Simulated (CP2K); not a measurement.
**IPEA1-xTB run of CH4OSSi (SMILES S[SiH]1CO1)**

Aim: the energy change on altering one bond length of CH4OSSi at IPEA1-xTB, from 2 runs. 

The results are computed with CP2K 2026.2.

### 1 The structure to begin with

CH4OSSi has 8 atoms, charge 0, and is taken as a singlet. As SMILES, `S[SiH]1CO1`. The shape is that of a GFN2-xTB optimisation. This is one conformer, not always the lowest.

Bond lengths: S1–Si2 2.133 Å, Si2–C3 1.842 Å, Si2–O4 1.641 Å, C3–O4 1.475 Å, S1–H5 1.325 Å, Si2–H6 1.439 Å, C3–H7 1.081 Å, C3–H8 1.080 Å. Some angles: S1–Si2–C3 121.4°, S1–Si2–O4 114.6°, C3–Si2–O4 49.7°, Si2–C3–O4 58.0°, Si2–O4–C3 72.3°, S1–Si2–H6 114.3°, C3–Si2–H6 122.0°, O4–Si2–H6 117.9°, Si2–S1–H5 95.6°, Si2–C3–H7 122.8°.

### 2 A single-point energy at IPEA1-xTB

molecule.xyz

```xyz
8

S     -1.946680     0.780390    -0.964720
Si     0.028590     0.753560    -0.160590
C      0.954280    -0.824130     0.059920
O      0.213250    -0.191870     1.167480
H     -2.494350     0.077000     0.015820
H      0.691100     2.030550    -0.174500
H      0.537940    -1.787380    -0.198800
H      2.015880    -0.838120     0.255400
```

calc.inp

```
&GLOBAL
  PROJECT calc
  RUN_TYPE ENERGY
  PRINT_LEVEL MEDIUM
&END GLOBAL

&FORCE_EVAL
  METHOD QS
  &DFT
    CHARGE 0
    MULTIPLICITY 1
    &QS
      METHOD XTB
      EPS_DEFAULT 1.0E-10
      &XTB
        GFN_TYPE TBLITE
        &TBLITE
          METHOD IPEA1
        &END TBLITE
        CHECK_ATOMIC_CHARGES F
      &END XTB
    &END QS
    &POISSON
      PERIODIC NONE
      POISSON_SOLVER ANALYTIC
    &END POISSON
    &SCF
      SCF_GUESS ATOMIC
      EPS_SCF 1.0E-07
      MAX_SCF 150
      ADDED_MOS 4
      &DIAGONALIZATION
        ALGORITHM STANDARD
      &END DIAGONALIZATION
      &MIXING
        METHOD DIRECT_P_MIXING
        ALPHA 0.4
      &END MIXING
    &END SCF
    &PRINT
      &MOMENTS
        PERIODIC F
        REFERENCE COM
        MAX_MOMENT 1
      &END MOMENTS
      &MO ON
        ENERGIES T
        OCCUPATION_NUMBERS T
        NDIGITS 6
        &EACH
          QS_SCF 0
        &END EACH
        ADD_LAST NUMERIC
      &END MO
      &HIRSHFELD OFF
      &END HIRSHFELD
    &END PRINT
  &END DFT
  &SUBSYS
    &CELL
      ABC [angstrom] 16.5 15.8 14.1
      PERIODIC NONE
    &END CELL
    &TOPOLOGY
      COORD_FILE_NAME molecule.xyz
      COORD_FILE_FORMAT XYZ
      &CENTER_COORDINATES
      &END CENTER_COORDINATES
    &END TOPOLOGY
  &END SUBSYS
&END FORCE_EVAL
```

Launch:

```console
$ OMP_NUM_THREADS=1 cp2k.psmp -i calc.inp > calc.out 2>&1
```

Log:

```text
CP2K| version string:                                       CP2K version 2026.2
[...]
 GLOBAL| Method name                                                        CP2K
[...]
 GLOBAL| Run type                                                         ENERGY
[...]
                             - Atoms:                                          8
[...]
                             - Spherical basis functions:                     36
[...]
 Number of electrons:                                                         24
[...]
  *** SCF run converged in    19 steps ***
[...]
  Fermi energy:                                                -0.26729232834904
[...]
 TB_DIPOLE| Moment [Debye]          0.06984069      -0.03818347      -0.92967049
 TB_DIPOLE| Derivative [a.u.]       0.00000000       0.00000000       0.00000000
[...]
 ENERGY| Total FORCE_EVAL ( QS ) energy [hartree]            -15.108718921884851
[...]
```

Wall time 0.42 s (1 thread of Arm Neoverse N1, shared host); peak memory 0.14 GiB.

### 3 The distorted shape, same level

molecule.xyz

```xyz
8

S     -2.079172     0.525012    -0.961938
Si    -0.103902     0.498182    -0.157808
C      0.821788    -1.079508     0.062702
O      0.080758    -0.447248     1.170262
H     -2.626842    -0.178378     0.018602
H      0.691100     2.030550    -0.174500
H      0.405448    -2.042758    -0.196018
H      1.883388    -1.093498     0.258182
```

run.inp

```
&GLOBAL
  PROJECT run
  RUN_TYPE ENERGY
  PRINT_LEVEL MEDIUM
&END GLOBAL
&FORCE_EVAL
  METHOD Quickstep
  &DFT
    ! Quickstep
    &QS
      METHOD XTB
      EPS_DEFAULT 1.0E-10
      &XTB
        GFN_TYPE TBLITE
        &TBLITE
          METHOD IPEA1
        &END TBLITE
        CHECK_ATOMIC_CHARGES F
      &END XTB
    &END QS
    &POISSON
      PERIODIC NONE
      POISSON_SOLVER ANALYTIC
    &END POISSON
    ! self-consistent field
    &SCF
      SCF_GUESS ATOMIC
      EPS_SCF 1.0E-07
      MAX_SCF 150
      ADDED_MOS 4
      &DIAGONALIZATION
        ALGORITHM STANDARD
      &END DIAGONALIZATION
      &MIXING
        METHOD DIRECT_P_MIXING
        ALPHA 0.4
      &END MIXING
    &END SCF
    &PRINT
      &MOMENTS
        PERIODIC F
        REFERENCE COM
        MAX_MOMENT 1
      &END MOMENTS
      &MO ON
        ENERGIES T
        OCCUPATION_NUMBERS T
        NDIGITS 6
        &EACH
          QS_SCF 0
        &END EACH
        ADD_LAST NUMERIC
      &END MO
      &HIRSHFELD OFF
      &END HIRSHFELD
    &END PRINT
  &END DFT
  ! structure
  &SUBSYS
    ! box in angstrom
    &CELL
      ABC 16.5 16.1 14.1
      PERIODIC NONE
    &END CELL
    &TOPOLOGY
      COORD_FILE_NAME molecule.xyz
      COORD_FILE_FORMAT XYZ
      &CENTER_COORDINATES
      &END CENTER_COORDINATES
    &END TOPOLOGY
  &END SUBSYS
&END FORCE_EVAL
```

Launch:

```console
$ OMP_NUM_THREADS=1 cp2k.psmp -i run.inp > run.out 2>&1
```

Log:

```text
CP2K| version string:                                       CP2K version 2026.2
[...]
 GLOBAL| Method name                                                        CP2K
[...]
 GLOBAL| Run type                                                         ENERGY
[...]
                             - Atoms:                                          8
[...]
                             - Spherical basis functions:                     36
[...]
 Number of electrons:                                                         24
[...]
  *** SCF run converged in    20 steps ***
[...]
  Fermi energy:                                                -0.27546069338605
[...]
 TB_DIPOLE| Moment [Debye]         -0.04615238      -0.15388439      -0.96176697
 TB_DIPOLE| Derivative [a.u.]       0.00000000       0.00000000       0.00000000
[...]
 ENERGY| Total FORCE_EVAL ( QS ) energy [hartree]            -15.080336646514645
[...]
```

Run time: 0.42 s. Hardware: 1 thread of Arm Neoverse N1, shared host; peak memory 0.14 GiB.

### 4 Outcome

At IPEA1-xTB:

| quantity | value |
| --- | --- |
| first shape: total energy | -15.10872 Eh |
| first shape: dipole moment (from atomic charges alone) | 0.93 D |
| first shape: HOMO energy | -11.03 eV |
| first shape: LUMO energy | -6.38 eV |
| first shape: HOMO–LUMO gap | 4.65 eV |
| distorted shape: total energy | -15.08034 Eh |
| distorted shape: dipole moment (from atomic charges alone) | 0.98 D |
| distorted shape: HOMO energy | -11.02 eV |
| distorted shape: LUMO energy | -6.60 eV |
| distorted shape: HOMO–LUMO gap | 4.42 eV |
| energy change with the Si2–H6 bond stretched from 1.439 to 1.726 Å | 0.772 eV |

What this shows: With the Si2–H6 bond stretched from 1.439 to 1.726 Å the energy rises by 0.77 eV (74.5 kJ/mol). The first shape isn't relaxed at this level, so the change isn't measured from a minimum. The dipole (first shape) comes from point charges on the atoms alone, without atomic dipoles, so it is partial. The dipole (distorted shape) comes from point charges on the atoms alone, without atomic dipoles, so it is partial.
